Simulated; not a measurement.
# MgCdSeS2: a trial structure relaxed, part 2 of 3

Where does this trial cell of MgCdSeS2 go when cell and atoms are let free?

DFT PBE, scalar-relativistic, plane waves, PAW.

### 3 Rough relaxation on the coarse mesh

input.yaml

```yaml
crystal:
  lattice:
    - [4.92233892, 0.0, 0.0]
    - [0.0, 4.92233892, 0.0]
    - [0.0, 0.0, 4.77846228]
  atoms:
    - { symbol: Mg, position: [0.0, 0.0, 0.0] }
    - { symbol: Cd, position: [0.5, 0.5, 0.5] }
    - { symbol: Se, position: [0.5, 0.5, 0.0] }
    - { symbol: S, position: [0.0, 0.5, 0.5] }
    - { symbol: S, position: [0.5, 0.0, 0.5] }
basis:
  ecutwfc: 420
kpoints:
  mp_grid: { grid: [4, 4, 4] }
hamiltonian:
  xc: pbe
scf:
  occupations: { method: gaussian, width: 0.1 }
  lower_state_search: "off"
output:
  forces: true
  stress: true
  eigenvalues: true
relax:
  adjacent_minimum: "off"
  f_tol: 0.04
  max_steps: 70
  cell: { stress_tol: 0.4 }
```

On the command line:

```bash
$ dft run input.yaml --threads 1 --pin off --max-ram 2560MiB --backend cpu --events-out ev --progress --plain --runs-dir out
```

What it wrote:

```text
Warning: RAYON_NUM_THREADS=1 ignored (pool sized by the plan → 1); use --threads N
Engine: dft, x86_64-unknown-linux-gnu
Pseudopotentials: kind: paw
Pseudopotential: Mg, paw, valence charge 10, recommended cutoff 420 eV (normal), Mg.paw
Pseudopotential: Cd, paw, valence charge 20, recommended cutoff 420 eV (normal), Cd.paw
Pseudopotential: Se, paw, valence charge 16, recommended cutoff 420 eV (normal), Se.paw
Pseudopotential: S, paw, valence charge 6, recommended cutoff 420 eV (normal), S.paw
Functional definition: PBE
  parameter kappa = 0.804
  parameter beta = 0.06672455060314922
  exchange = pbe_x(kappa = kappa, mu = beta*pi^2/3)
  correlation = pbe_c(beta = beta)
Crystal: 5 atoms, lattice volume = 115.779 Å³
Basis set: ecut = 420 eV, 2275 PW (Γ), exchange–correlation on 72×72×64 points (8 copies of the dense FFT grid, shifted against one another)
Bands: 35, of which v1, the nominal top of the filled ones, is band 29 counted from 1 (28 counted from 0)
Symmetry: 16 space group operations
Space group: P4/mmm (ITA 123), of the structure as read, at distance tolerance 4.9e-5 Å
k-points: 18 of 64
Non-local potential: Mg, projectors of the file, l = 0: 3, l = 1: 2, l = 2: 1
Non-local potential: Cd, projectors of the file, l = 0: 3, l = 1: 2, l = 2: 2, l = 3: 1
Non-local potential: Se, projectors of the file, l = 0: 2, l = 1: 2, l = 2: 3, l = 3: 1
Non-local potential: S, projectors of the file, l = 0: 2, l = 1: 2, l = 2: 2
PAW form: soft (Blöchl's): semilocal exchange-correlation on the pseudo side does not see the compensation charge
PAW one-centre angular grid: Mg, 110 points (default); XC on 64 Gauss nodes
PAW one-centre angular grid: Cd, 590 points (default); XC on 64 Gauss nodes
PAW one-centre angular grid: Se, 590 points (default); XC on 64 Gauss nodes
PAW one-centre angular grid: S, 110 points (default); XC on 64 Gauss nodes
Initial density: superposition of atomic densities (neutral atoms: chi_scale 0, normalization atom), corrected by the library's trained network
Initial wavefunctions: pseudopotential atomic-orbital guess
Functional: x = pbe(κ = 0.804, μ = 0.2195149727645171), c = pbe(β = 0.06672455060314922)
SCF iter   1: F=—  HF=-17449.552696 eV  |F-HF|=—  |Δ(HF+E_count)|=         —  Δρ=4.16e-3  dr2=4.87e-2  ethr=1.77e-3  ⟨swp⟩=6.6  Hψ=2597  notcnv=0
preconditioner: auto → Kerker (q_TF=auto, 2.431 Å⁻¹)  [metal: Δε(μ)=0.026 eV  Ē_g=9.924 eV  σ=0.100 eV  W_gap=0.15  n_scr=26 (ndim 8)  ℏωp=19.5 eV  f_vac=0.004  D(μ)=7.60/eV (n_scr^D=80)]
SCF iter   2: F=—  HF=-17449.546356 eV  |F-HF|=—  |Δ(HF+E_count)|=   6.34e-3  Δρ=2.45e-3  dr2=2.27e-2  ethr=8.40e-5  ⟨swp⟩=1.0  Hψ=774  notcnv=0
SCF iter   3: F=—  HF=-17449.540216 eV  |F-HF|=—  |Δ(HF+E_count)|=   6.14e-3  Δρ=8.24e-4  dr2=2.73e-3  ethr=3.92e-5  ⟨swp⟩=2.0  Hψ=753  notcnv=0
SCF iter   4: F=—  HF=-17449.539299 eV  |F-HF|=—  |Δ(HF+E_count)|=   9.17e-4  Δρ=3.93e-4  dr2=2.36e-4  ethr=4.71e-6  ⟨swp⟩=2.0  Hψ=694  notcnv=0
SCF iter   5: F=—  HF=-17449.539221 eV  |F-HF|=—  |Δ(HF+E_count)|=   7.76e-5  Δρ=1.21e-4  dr2=1.86e-5  ethr=4.07e-7  ⟨swp⟩=2.1  Hψ=1065  notcnv=0
SCF iter   6: F=—  HF=-17449.539475 eV  |F-HF|=—  |Δ(HF+E_count)|=   2.53e-4  Δρ=3.08e-5  dr2=1.47e-6  ethr=3.20e-8  ⟨swp⟩=2.1  Hψ=811  notcnv=0
SCF iter   7: F=—  HF=-17449.539475 eV  |F-HF|=—  |Δ(HF+E_count)|=   3.19e-8  Δρ=7.95e-6  dr2=1.05e-7  ethr=2.53e-9  ⟨swp⟩=2.1  Hψ=943  notcnv=0
SCF iter   8: F=-17449.539475 eV  HF=-17449.539475 eV  |F-HF|=5.84e-9  |Δ(HF+E_count)|=   1.94e-8  Δρ=2.94e-6  dr2=1.52e-8  ethr=1.72e-10  ⟨swp⟩=8.7  Hψ=2504  notcnv=0
SCF 1 converged in 8 iterations: F = -17449.539475 eV  dr2 = 1.52e-8
relax step   1: F+E_penalty+E_count = -17449.53947476 eV  Δ(F+E_penalty+E_count) = +0.000e0 eV  max|allowed force component| = 9.044e-29 eV/Å  Δτ_max = 0.0000 Å  P = +6.685 GPa  Ω = 115.779 Å³  (8 SCF iters, dr2 threshold 1.00e-7 eV, accepted)
Crystal: 5 atoms, lattice volume = 125.065 Å³
Basis set: ecut = 420 eV, 2469 PW (Γ), exchange–correlation on 72×72×64 points (8 copies of the dense FFT grid, shifted against one another)
Initial density: handed on by an earlier stage of this run
Initial wavefunctions: those handed on with the density
iter 1 solved again at ethr=2.96e-4 eV; its pass at ethr=3.10e-3 eV (dr2=1.72e-1 eV) is discarded
SCF iter   1: F=—  HF=-17449.886647 eV  |F-HF|=—  |Δ(HF+E_count)|=         —  Δρ=7.63e-3  dr2=1.72e-1  ethr=2.96e-4  ⟨swp⟩=1.3  Hψ=3251  notcnv=0
preconditioner: auto → Kerker (q_TF=auto, 2.400 Å⁻¹)  [metal: Δε(μ)=0.003 eV  Ē_g=9.405 eV  σ=0.100 eV  W_gap=0.01  n_scr=26 (ndim 8)  ℏωp=18.8 eV  f_vac=0.008  D(μ)=11.26/eV (n_scr^D=146)]
SCF iter   2: F=—  HF=-17449.869878 eV  |F-HF|=—  |Δ(HF+E_count)|=   1.68e-2  Δρ=2.78e-3  dr2=3.34e-2  ethr=2.96e-4  ⟨swp⟩=1.0  Hψ=630  notcnv=0
SCF iter   3: F=—  HF=-17449.866103 eV  |F-HF|=—  |Δ(HF+E_count)|=   3.77e-3  Δρ=1.01e-3  dr2=3.47e-3  ethr=5.75e-5  ⟨swp⟩=1.1  Hψ=631  notcnv=0
SCF iter   4: F=—  HF=-17449.865788 eV  |F-HF|=—  |Δ(HF+E_count)|=   3.15e-4  Δρ=3.64e-4  dr2=2.02e-4  ethr=5.99e-6  ⟨swp⟩=2.2  Hψ=1059  notcnv=0
SCF iter   5: F=—  HF=-17449.865963 eV  |F-HF|=—  |Δ(HF+E_count)|=   1.75e-4  Δρ=1.53e-4  dr2=5.13e-5  ethr=3.48e-7  ⟨swp⟩=2.0  Hψ=1120  notcnv=0
SCF iter   6: F=—  HF=-17449.865965 eV  |F-HF|=—  |Δ(HF+E_count)|=   1.95e-6  Δρ=7.08e-5  dr2=1.10e-5  ethr=8.85e-8  ⟨swp⟩=2.1  Hψ=1046  notcnv=0
SCF iter   7: F=—  HF=-17449.865966 eV  |F-HF|=—  |Δ(HF+E_count)|=   1.29e-6  Δρ=2.25e-5  dr2=1.63e-6  ethr=1.89e-8  ⟨swp⟩=2.5  Hψ=1022  notcnv=0
SCF iter   8: F=-17449.865966 eV  HF=-17449.865966 eV  |F-HF|=3.21e-8  |Δ(HF+E_count)|=   3.04e-8  Δρ=9.68e-6  dr2=1.67e-7  ethr=8.62e-10  ⟨swp⟩=5.7  Hψ=2702  notcnv=0
SCF 2 converged in 8 iterations: F = -17449.865966 eV  dr2 = 1.67e-7
relax step   2: F+E_penalty+E_count = -17449.86596611 eV  Δ(F+E_penalty+E_count) = -3.265e-1 eV  max|allowed force component| = 4.145e-28 eV/Å  Δτ_max = 0.0000 Å  P = +1.579 GPa  Ω = 125.065 Å³  energy of the carried Pulay correction = -1.079e-3 eV  (8 SCF iters, dr2 threshold 5.00e-7 eV, accepted)
Crystal: 5 atoms, lattice volume = 128.338 Å³
Basis set: ecut = 420 eV, 2533 PW (Γ), exchange–correlation on 72×72×64 points (8 copies of the dense FFT grid, shifted against one another)
iter 1 solved again at ethr=1.15e-4 eV; its pass at ethr=3.10e-3 eV (dr2=6.65e-2 eV) is discarded
SCF iter   1: F=—  HF=-17449.938241 eV  |F-HF|=—  |Δ(HF+E_count)|=         —  Δρ=4.77e-3  dr2=6.59e-2  ethr=1.15e-4  ⟨swp⟩=2.0  Hψ=3141  notcnv=0
preconditioner: auto → Kerker (q_TF=auto, 2.390 Å⁻¹)  [metal: Δε(μ)=0.008 eV  Ē_g=9.226 eV  σ=0.100 eV  W_gap=0.04  n_scr=26 (ndim 8)  ℏωp=18.5 eV  f_vac=0.008  D(μ)=11.71/eV (n_scr^D=146)]
SCF iter   2: F=—  HF=-17449.932577 eV  |F-HF|=—  |Δ(HF+E_count)|=   5.66e-3  Δρ=1.56e-3  dr2=1.15e-2  ethr=1.14e-4  ⟨swp⟩=1.0  Hψ=630  notcnv=0
SCF iter   3: F=—  HF=-17449.931533 eV  |F-HF|=—  |Δ(HF+E_count)|=   1.04e-3  Δρ=5.56e-4  dr2=1.12e-3  ethr=1.98e-5  ⟨swp⟩=1.0  Hψ=630  notcnv=0
SCF iter   4: F=—  HF=-17449.931440 eV  |F-HF|=—  |Δ(HF+E_count)|=   9.22e-5  Δρ=2.09e-4  dr2=7.84e-5  ethr=1.92e-6  ⟨swp⟩=2.1  Hψ=1040  notcnv=0
SCF iter   5: F=—  HF=-17449.931835 eV  |F-HF|=—  |Δ(HF+E_count)|=   3.95e-4  Δρ=9.90e-5  dr2=2.50e-5  ethr=1.35e-7  ⟨swp⟩=2.0  Hψ=1055  notcnv=0
SCF iter   6: F=—  HF=-17449.931839 eV  |F-HF|=—  |Δ(HF+E_count)|=   3.30e-6  Δρ=5.03e-5  dr2=5.99e-6  ethr=4.31e-8  ⟨swp⟩=2.3  Hψ=990  notcnv=0
SCF iter   7: F=—  HF=-17449.931839 eV  |F-HF|=—  |Δ(HF+E_count)|=   7.99e-7  Δρ=1.84e-5  dr2=6.15e-7  ethr=1.03e-8  ⟨swp⟩=2.6  Hψ=1060  notcnv=0
SCF iter   8: F=-17449.931839 eV  HF=-17449.931839 eV  |F-HF|=2.61e-8  |Δ(HF+E_count)|=   4.69e-8  Δρ=7.96e-6  dr2=9.69e-8  ethr=8.62e-10  ⟨swp⟩=5.4  Hψ=2653  notcnv=0
SCF 3 converged in 8 iterations: F = -17449.931839 eV  dr2 = 9.69e-8
relax step   3: F+E_penalty+E_count = -17449.93183944 eV  Δ(F+E_penalty+E_count) = -6.587e-2 eV  max|allowed force component| = 1.520e-28 eV/Å  Δτ_max = 0.0000 Å  P = +0.213 GPa  Ω = 128.338 Å³  energy of the carried Pulay correction = -1.445e-3 eV  (8 SCF iters, dr2 threshold 5.00e-7 eV, accepted)
Crystal: 5 atoms, lattice volume = 128.522 Å³
Basis set: ecut = 420 eV, 2509 PW (Γ), exchange–correlation on 72×72×64 points (8 copies of the dense FFT grid, shifted against one another)
iter 1 solved again at ethr=1.29e-4 eV; its pass at ethr=3.10e-3 eV (dr2=7.45e-2 eV) is discarded
SCF iter   1: F=—  HF=-17449.971187 eV  |F-HF|=—  |Δ(HF+E_count)|=         —  Δρ=5.29e-3  dr2=7.35e-2  ethr=1.29e-4  ⟨swp⟩=2.0  Hψ=3236  notcnv=0
preconditioner: auto → Kerker (q_TF=auto, 2.389 Å⁻¹)  [metal: Δε(μ)=0.022 eV  Ē_g=9.210 eV  σ=0.100 eV  W_gap=0.12  n_scr=28 (ndim 8)  ℏωp=18.5 eV  f_vac=0.007  D(μ)=11.38/eV (n_scr^D=138)]
SCF iter   2: F=—  HF=-17449.964687 eV  |F-HF|=—  |Δ(HF+E_count)|=   6.50e-3  Δρ=1.73e-3  dr2=1.32e-2  ethr=1.27e-4  ⟨swp⟩=1.0  Hψ=630  notcnv=0
SCF iter   3: F=—  HF=-17449.963374 eV  |F-HF|=—  |Δ(HF+E_count)|=   1.31e-3  Δρ=5.87e-4  dr2=1.57e-3  ethr=2.28e-5  ⟨swp⟩=1.2  Hψ=633  notcnv=0
SCF iter   4: F=—  HF=-17449.963124 eV  |F-HF|=—  |Δ(HF+E_count)|=   2.49e-4  Δρ=2.55e-4  dr2=1.47e-4  ethr=2.70e-6  ⟨swp⟩=2.1  Hψ=1003  notcnv=0
SCF iter   5: F=—  HF=-17449.963774 eV  |F-HF|=—  |Δ(HF+E_count)|=   6.50e-4  Δρ=1.23e-4  dr2=3.44e-5  ethr=2.54e-7  ⟨swp⟩=2.0  Hψ=1064  notcnv=0
SCF iter   6: F=—  HF=-17449.963780 eV  |F-HF|=—  |Δ(HF+E_count)|=   6.09e-6  Δρ=5.65e-5  dr2=9.52e-6  ethr=5.93e-8  ⟨swp⟩=2.0  Hψ=961  notcnv=0
SCF iter   7: F=—  HF=-17449.963782 eV  |F-HF|=—  |Δ(HF+E_count)|=   1.66e-6  Δρ=2.52e-5  dr2=1.26e-6  ethr=1.64e-8  ⟨swp⟩=2.1  Hψ=1067  notcnv=0
SCF iter   8: F=-17449.963782 eV  HF=-17449.963782 eV  |F-HF|=1.21e-7  |Δ(HF+E_count)|=   3.42e-7  Δρ=1.34e-5  dr2=2.46e-7  ethr=8.62e-10  ⟨swp⟩=6.6  Hψ=2918  notcnv=0
SCF 4 converged in 8 iterations: F = -17449.963782 eV  dr2 = 2.46e-7
relax step   4: F+E_penalty+E_count = -17449.96378201 eV  Δ(F+E_penalty+E_count) = -3.194e-2 eV  max|allowed force component| = 8.161e-29 eV/Å  Δτ_max = 0.0000 Å  P = +0.197 GPa  Ω = 128.522 Å³  energy of the carried Pulay correction = -1.477e-3 eV  (8 SCF iters, dr2 threshold 5.00e-7 eV, accepted)
Crystal: 5 atoms, lattice volume = 129.340 Å³
Basis set: ecut = 420 eV, 2557 PW (Γ), exchange–correlation on 72×72×64 points (8 copies of the dense FFT grid, shifted against one another)
iter 1 solved again at ethr=1.22e-5 eV; its pass at ethr=3.10e-3 eV (dr2=7.08e-3 eV) is discarded
SCF iter   1: F=—  HF=-17449.965293 eV  |F-HF|=—  |Δ(HF+E_count)|=         —  Δρ=1.55e-3  dr2=6.95e-3  ethr=1.22e-5  ⟨swp⟩=2.1  Hψ=3268  notcnv=0
preconditioner: auto → Kerker (q_TF=auto, 2.387 Å⁻¹)  [metal: Δε(μ)=0.006 eV  Ē_g=9.231 eV  σ=0.100 eV  W_gap=0.03  n_scr=28 (ndim 8)  ℏωp=18.5 eV  f_vac=0.007  D(μ)=11.36/eV (n_scr^D=138)]
SCF iter   2: F=—  HF=-17449.964718 eV  |F-HF|=—  |Δ(HF+E_count)|=   5.75e-4  Δρ=5.05e-4  dr2=1.25e-3  ethr=1.20e-5  ⟨swp⟩=1.0  Hψ=630  notcnv=0
SCF iter   3: F=—  HF=-17449.964605 eV  |F-HF|=—  |Δ(HF+E_count)|=   1.13e-4  Δρ=1.79e-4  dr2=1.31e-4  ethr=2.16e-6  ⟨swp⟩=1.1  Hψ=636  notcnv=0
SCF iter   4: F=—  HF=-17449.965390 eV  |F-HF|=—  |Δ(HF+E_count)|=   7.85e-4  Δρ=6.46e-5  dr2=1.06e-5  ethr=2.25e-7  ⟨swp⟩=2.0  Hψ=928  notcnv=0
SCF iter   5: F=—  HF=-17449.965387 eV  |F-HF|=—  |Δ(HF+E_count)|=   2.76e-6  Δρ=3.02e-5  dr2=2.90e-6  ethr=1.83e-8  ⟨swp⟩=2.1  Hψ=1072  notcnv=0
SCF iter   6: F=—  HF=-17449.965387 eV  |F-HF|=—  |Δ(HF+E_count)|=   1.05e-7  Δρ=1.71e-5  dr2=7.71e-7  ethr=5.00e-9  ⟨swp⟩=2.2  Hψ=1005  notcnv=0
SCF iter   7: F=-17449.965387 eV  HF=-17449.965387 eV  |F-HF|=7.87e-9  |Δ(HF+E_count)|=   9.96e-9  Δρ=6.36e-6  dr2=7.66e-8  ethr=8.62e-10  ⟨swp⟩=6.2  Hψ=2742  notcnv=0
SCF 5 converged in 7 iterations: F = -17449.965387 eV  dr2 = 7.66e-8
relax step   5: F+E_penalty+E_count = -17449.96538743 eV  Δ(F+E_penalty+E_count) = -1.605e-3 eV  max|allowed force component| = 1.600e-28 eV/Å  Δτ_max = 0.0000 Å  P = -0.052 GPa  Ω = 129.340 Å³  energy of the carried Pulay correction = -1.568e-3 eV  (7 SCF iters, dr2 threshold 5.00e-7 eV, accepted)
Basis set: ecut = 420 eV, 2557 PW (Γ), exchange–correlation on 72×72×72 points (8 copies of the dense FFT grid, shifted against one another)
Initial wavefunctions: pseudopotential atomic-orbital guess (no wavefunctions were taken with the density)
iter 1 solved again at ethr=2.10e-7 eV; its pass at ethr=3.10e-3 eV (dr2=1.22e-4 eV) is discarded
SCF iter   1: F=—  HF=-17449.964521 eV  |F-HF|=—  |Δ(HF+E_count)|=         —  Δρ=5.92e-4  dr2=1.26e-5  ethr=2.10e-7  ⟨swp⟩=3.0  Hψ=4079  notcnv=0
preconditioner: auto → Kerker (q_TF=auto, 2.387 Å⁻¹)  [metal: Δε(μ)=0.013 eV  Ē_g=9.234 eV  σ=0.100 eV  W_gap=0.07  n_scr=28 (ndim 8)  ℏωp=18.5 eV  f_vac=0.006  D(μ)=11.35/eV (n_scr^D=138)]
SCF iter   2: F=—  HF=-17449.967433 eV  |F-HF|=—  |Δ(HF+E_count)|=   2.91e-3  Δρ=3.01e-4  dr2=3.25e-6  ethr=2.17e-8  ⟨swp⟩=2.0  Hψ=796  notcnv=0
SCF iter   3: F=—  HF=-17449.968336 eV  |F-HF|=—  |Δ(HF+E_count)|=   9.03e-4  Δρ=1.50e-5  dr2=5.02e-8  ethr=5.60e-9  ⟨swp⟩=2.0  Hψ=906  notcnv=0
SCF iter   4: F=—  HF=-17449.968338 eV  |F-HF|=—  |Δ(HF+E_count)|=   1.64e-6  Δρ=2.89e-6  dr2=1.33e-8  ethr=8.66e-11  ⟨swp⟩=2.0  Hψ=1058  notcnv=0
SCF iter   5: F=—  HF=-17449.968338 eV  |F-HF|=—  |Δ(HF+E_count)|=   5.24e-9  Δρ=1.11e-6  dr2=4.53e-9  ethr=2.29e-11  ⟨swp⟩=2.4  Hψ=942  notcnv=0
SCF iter   6: F=-17449.968338 eV  HF=-17449.968338 eV  |F-HF|=2.29e-10  |Δ(HF+E_count)|=  5.93e-10  Δρ=5.54e-7  dr2=1.23e-9  ethr=5.52e-12  ⟨swp⟩=4.1  Hψ=1804  notcnv=0
SCF 6 converged in 6 iterations: F = -17449.968338 eV  dr2 = 1.23e-9
relax step   6: F+E_penalty+E_count = -17449.96833794 eV  Δ(F+E_penalty+E_count) = -2.951e-3 eV  max|allowed force component| = 3.206e-28 eV/Å  Δτ_max = 0.0000 Å  P = -0.016 GPa  Ω = 129.340 Å³  stress off target by 7.46e-2 GPa  SCF on the basis re-selected at this cell (its energy is not comparable with the rows above)  (6 SCF iters)
basis re-selected at this cell: Δ(F+E_penalty+E_count) = -2.951e-3 eV, ΔP = +0.036 GPa vs the last step (what re-selecting the basis moved, of the pressure what is left beyond the Pulay correction that the steps carried, after the strain that the cell walked since its last selection, with what the two solves' SCF thresholds leave and, on support functions, any second-order correction that the steps lacked; it is no measure of the basis error at this ecutwfc). The dense FFT grid was sized anew with the basis: this SCF ran on 36×36×36 points, the steps before it on 36×36×32, so part of this shift can come from that change (see relax.cell in the input reference). This SCF's stress stands 7.46e-2 GPa from its target on what of the cell is left free (relax.cell.stress_tol is 4.00e-1 GPa) and its largest allowed force component is 3.21e-28 eV/Å (relax.f_tol is 4.00e-2 eV/Å): within both
SCF converged after 6 iterations
Free energy (F): -17449.968338 eV
Harris-Foulkes:  -17449.968338 eV  (|F-HF|=2.29e-10)
Internal energy: -17449.911593 eV  (E = F + TS)
E sigma→0 (E₀):  -17449.939965 eV
Entropy (-TS):   -0.056745 eV (-11.349 meV/atom)
Fermi energy:    5.558823 eV
--- Per-component energies (eV) ---
  E_band       = -1335.389726
  E_kinetic    = 906.611479
  E_local      = -9225.020356  (includes V_loc(G=0)·N_el)
  E_nonlocal   = -409.164924
  E_hartree    = 4140.454241
  E_xc         = -500.407947
  E_vxc        = -527.134615  (∫ρ·V_xc dr)
  E_paw        = -7488.471055  (= ΣΔE_a)
  E_vpaw       = -361.589815  (= ΣTr[D̂ρ^β])
  E_aug_tail   = -0.000568  (compensation charges beyond the density's cutoff)
  E_ewald      = -4873.912463
  E_smearing   = -0.056745  (= −TS)
  E_closure    = -0.000000  (closes the sum)
  Σ components = -17449.968338   (vs F -17449.968338, Δ=0.00e0)
--- Forces (eV/Å), atoms counted from 1 ---
  atom   1  Mg    -0.00000000    -0.00000000     0.00000000
  atom   2  Cd     0.00000000     0.00000000     0.00000000
  atom   3  Se    -0.00000000     0.00000000     0.00000000
  atom   4  S      0.00000000    -0.00000000     0.00000000
  atom   5  S      0.00000000     0.00000000     0.00000000
  max |Σ_I F_I| component: 4.17e-28 eV/Å
--- Stress (GPa, compression-positive) ---
       -0.061197       0.000000       0.000000
        0.000000      -0.061197       0.000000
        0.000000       0.000000       0.074611
  P = ⅓ Tr σ = -0.0159 GPa (-0.159 kbar)
--- Band table (eV; the first three rows and the last of 18) ---
  k-point 0: bands = ["-96.5144", "-72.3291", "-57.5907", "-57.5758", "-57.5758", "-41.3682", "-41.3384", "-41.3384", "-41.2658", "-41.2651", "-39.0919", "-39.0768", "-39.0768", "-7.2646", "-6.2389", "-6.2024", "-2.4623", "-2.4492", "-2.4492", "-1.8086", "-1.4349", "1.7779", "1.8326", "1.8326", "4.8063", "4.8731", "4.8731", "5.0432", "5.1016", "5.1016", "5.3633", "7.3082", "10.8489", "11.4195", "11.6683"]
  k-point 1: bands = ["-96.5144", "-72.3291", "-57.5907", "-57.5758", "-57.5758", "-41.3681", "-41.3384", "-41.3384", "-41.2658", "-41.2651", "-39.0920", "-39.0768", "-39.0768", "-7.1270", "-6.2707", "-6.1985", "-2.4653", "-2.4653", "-2.4620", "-2.3205", "-1.4324", "1.9659", "1.9659", "2.2720", "4.2532", "4.6374", "4.6374", "4.6472", "5.1162", "5.1162", "5.8634", "8.7394", "10.1316", "11.4228", "11.4228"]
  k-point 2: bands = ["-96.5144", "-72.3291", "-57.5907", "-57.5758", "-57.5758", "-41.3679", "-41.3384", "-41.3384", "-41.2658", "-41.2651", "-39.0920", "-39.0768", "-39.0768", "-6.9551", "-6.3285", "-6.1946", "-2.7543", "-2.4812", "-2.4812", "-2.4617", "-1.4299", "2.1197", "2.1197", "2.8711", "3.4369", "4.3842", "4.3842", "4.5027", "5.1366", "5.1366", "6.9114", "8.6908", "10.7006", "11.1785", "11.1785"]
  k-point 17: bands = ["-96.5144", "-72.3291", "-57.5907", "-57.5759", "-57.5759", "-41.3679", "-41.3384", "-41.3384", "-41.2658", "-41.2651", "-39.0920", "-39.0768", "-39.0768", "-6.2177", "-5.9813", "-5.9813", "-3.2535", "-3.0565", "-2.6030", "-2.5545", "-2.5545", "-0.7326", "2.8141", "2.8141", "2.9064", "5.2516", "5.9349", "5.9349", "6.0823", "6.3417", "6.6989", "10.4641", "11.2403", "11.2403", "11.6619"]
--- Relaxed structure (5 steps of the walk, 5 accepted, 1 SCFs on fresh bases) ---
  F+E_penalty+E_count = -17449.96833794 eV   max|allowed force component| = 3.206e-28 eV/Å   (the final SCF, on the basis selected at the relaxed cell)
  cell:  # Å, volume = 129.3399 Å³
    - [4.915187641174666, -4.862671645751449e-35, 0.0]
    - [-4.862671645751449e-35, 4.915187641174666, 0.0]
    - [0.0, 0.0, 5.353678870026696]
  atoms:
    - { symbol: Mg, position: [9.205383167727281e-35, -2.483604125445265e-35, 0.0] }
    - { symbol: Cd, position: [0.49999999999999994, 0.49999999999999994, 0.49999999999999994] }
    - { symbol: Se, position: [0.49999999999999994, 0.49999999999999994, 0.0] }
    - { symbol: S, position: [-1.3098146064655954e-35, 0.49999999999999994, 0.49999999999999994] }
    - { symbol: S, position: [0.49999999999999994, 1.383940637286577e-34, 0.49999999999999994] }
```

Wall time 8.7 s (1 thread of AMD EPYC 9R45 (Zen 5), shared host); peak memory 0.5 GiB.

Step by step:

| step | E - E(step 1) (eV/cell) | largest force component (eV/Å) | pressure (GPa) | volume (Å³) |
| --- | --- | --- | --- | --- |
| 1 | 0.0000 | 0.0000 | 6.69 | 115.78 |
| 2 | -0.3265 | 0.0000 | 1.58 | 125.07 |
| 3 | -0.3924 | 0.0000 | 0.21 | 128.34 |
| 4 | -0.4243 | 0.0000 | 0.20 | 128.52 |
| 5 | -0.4259 | 0.0000 | -0.05 | 129.34 |
| 6 | -0.4289 | 0.0000 | -0.02 | 129.34 |

Step 1 is the start. Step 6 repeats the geometry before it on a plane-wave basis chosen anew for that cell, so its energy need not be comparable with the rows above.

|  | before | after | change |
| --- | --- | --- | --- |
| a (Å) | 4.922 | 4.915 | -0.1 % |
| b (Å) | 4.922 | 4.915 | -0.1 % |
| c (Å) | 4.778 | 5.354 | +12.0 % |
| volume (Å³/atom) | 23.16 | 25.87 | +11.7 % |
| shortest distance (Å) | 2.389 | 2.458 | +2.9 % |
| space group (0.01 Å) | P4/mmm | P4/mmm | same |

Forces and stress were held to the start's 16 operations: a distortion of lower symmetry was not tested.

(Part 2 of 3 ends here.)
